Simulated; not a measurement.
**SiGe− (sextet): trial inputs and their diagnosis**

3 inputs are run for SiGe− (sextet) as typed; the log has to tell whether the result can be used and what must change.

Program: an electronic-structure code, Gaussian basis. Level of theory: the settings change from run to run. These are calculated values, not measurements.

24 further runs of the same task are left out: 19 that didn't finish, 5 set aside as unsound or not needed.

**1. What is computed**

The geometry is a PBE0/def2-TZVPD stationary point (not a proven minimum) of the parent state, kept for this charge and spin. No spin-orbit coupling is included. 

2 atoms, charge -1, spin multiplicity 6.

Atoms are counted from 1 here; the program's logs count them from 0.

Bond lengths: Si1–Ge2 2.463 Å.

**2. Attempt 1**

in.yaml reads:

```yaml
crystal:
  periodic: [false, false, false]
  atoms:
    - {symbol: Si, position_ang: [0.000000, 0.000000, 0.000000]}
    - {symbol: Ge, position_ang: [0.000000, 0.000000, 2.463500]}
basis:
  gaussian: {orbitals: 6-31G}
total_charge: -1
magnetization: {spin_polarized: false, initial_magnetization: 6}
hamiltonian: {xc: {name: PBE}}
correlation: {method: bccd, electrons: all}
output: {forces: true}
```

Run with:

```console
> dft run in.yaml --threads 1 --pin off --events-out ev --progress --plain --max-ram 2393MiB
```

Log:

```text
Error: a molecule whose nuclei and cores have a total charge of 46 cannot have a net charge of -1 together with 6 unpaired electrons
```

Wall time 0.13 s (1 thread of Intel Xeon at 2.50GHz, shared host).

Diagnosis: The run was refused. The number of unpaired electrons doesn't fit the electron count. Fix: make charge and initial_magnetization agree.

**3. Attempt 2**

in.yaml reads:

```yaml
crystal:
  periodic: [false, false, false]
  atoms:
    - {symbol: Si, position_ang: [0.000000, 0.000000, 0.000000]}
    - {symbol: Ge, position_ang: [0.000000, 0.000000, 2.463500]}
basis:
  gaussian: {orbitals: aug-cc-pVDZ}
total_charge: -1
magnetization: {spin_polarized: false, initial_magnetization: 5}
correlation: {method: mp2, electrons: outside_noble_gas}
symmetry: c1
output: {forces: true}
```

Same command.

Log:

```text
Error: YAML parse error: error: line 11 column 1: unknown field `symmetry`, expected one of crystal, accuracy, basis, kpoints, hamiltonian, magnetization, projection, total_charge, correlation, batch, efield, external_charges, scf, relax, neb, saddle, md, ramp, phonons, dielectric, real_time, elastic, magnetic_configurations, gw, evaluate, workflow, output, checkpoint, execution
  --> <input>:11:1
   |
 9 | magnetization: {spin_polarized: false, initial_magnetization: 5}
10 | correlation: {method: mp2, electrons: outside_noble_gas}
11 | symmetry: c1
   | ^ unknown field `symmetry`, expected one of crystal, accuracy, basis, kpoints, hamiltonian, magnetization, projection, total_charge, correlation, batch, efield, external_charges, scf, relax, neb, saddle, md, ramp, phonons, dielectric, real_time, elastic, magnetic_configurations, gw, evaluate, workflow, output, checkpoint, execution
12 | output: {forces: true}
   |
```

Wall time 0.04 s (1 thread of Intel Xeon at 2.50GHz, shared host).

What is wrong: The run was refused. The input holds a key that the program doesn't read here. To mend it, remove it or spell it as the reference does.

**4. Attempt 3**

in.yaml reads:

```yaml
crystal:
  periodic: [false, false, false]
  atoms:
    - {symbol: Si, position_ang: [0.000000, 0.000000, 0.000000]}
    - {symbol: Ge, position_ang: [0.000000, 0.000000, 2.463500]}
basis:
  gaussian: {orbitals: cc-pVTZ}
total_charge: -1
magnetization: {spin_polarized: false, initial_magnetization: 5}
correlation: {method: fic_mrcisd_q, electrons: outside_noble_gas, active_space: {window: {electrons: 7, orbitals: 7}, places: [1, 2]}}
```

Launched as before.

Log:

```text
Error: invalid value for `correlation.active_space`: name one of window, places and ras
```

It took 0.12 s on 1 thread of Intel Xeon at 2.50GHz, shared host.

Diagnosis: The run was refused. The active space is defined twice. Cure: keep one definition.

**5. How the runs ended**

| attempt | level | ended | cause | time |
| --- | --- | --- | --- | --- |
| 1 | BCCD/6-31G | refused | the number of unpaired electrons doesn't fit the electron count | 0.13 s |
| 2 | MP2 on ROHF/aug-cc-pVDZ | refused | the input holds a key that the program doesn't read here | 0.04 s |
| 3 | MRCISD+Q(7,7)/cc-pVTZ | refused | the active space is defined twice | 0.12 s |

3 refused.
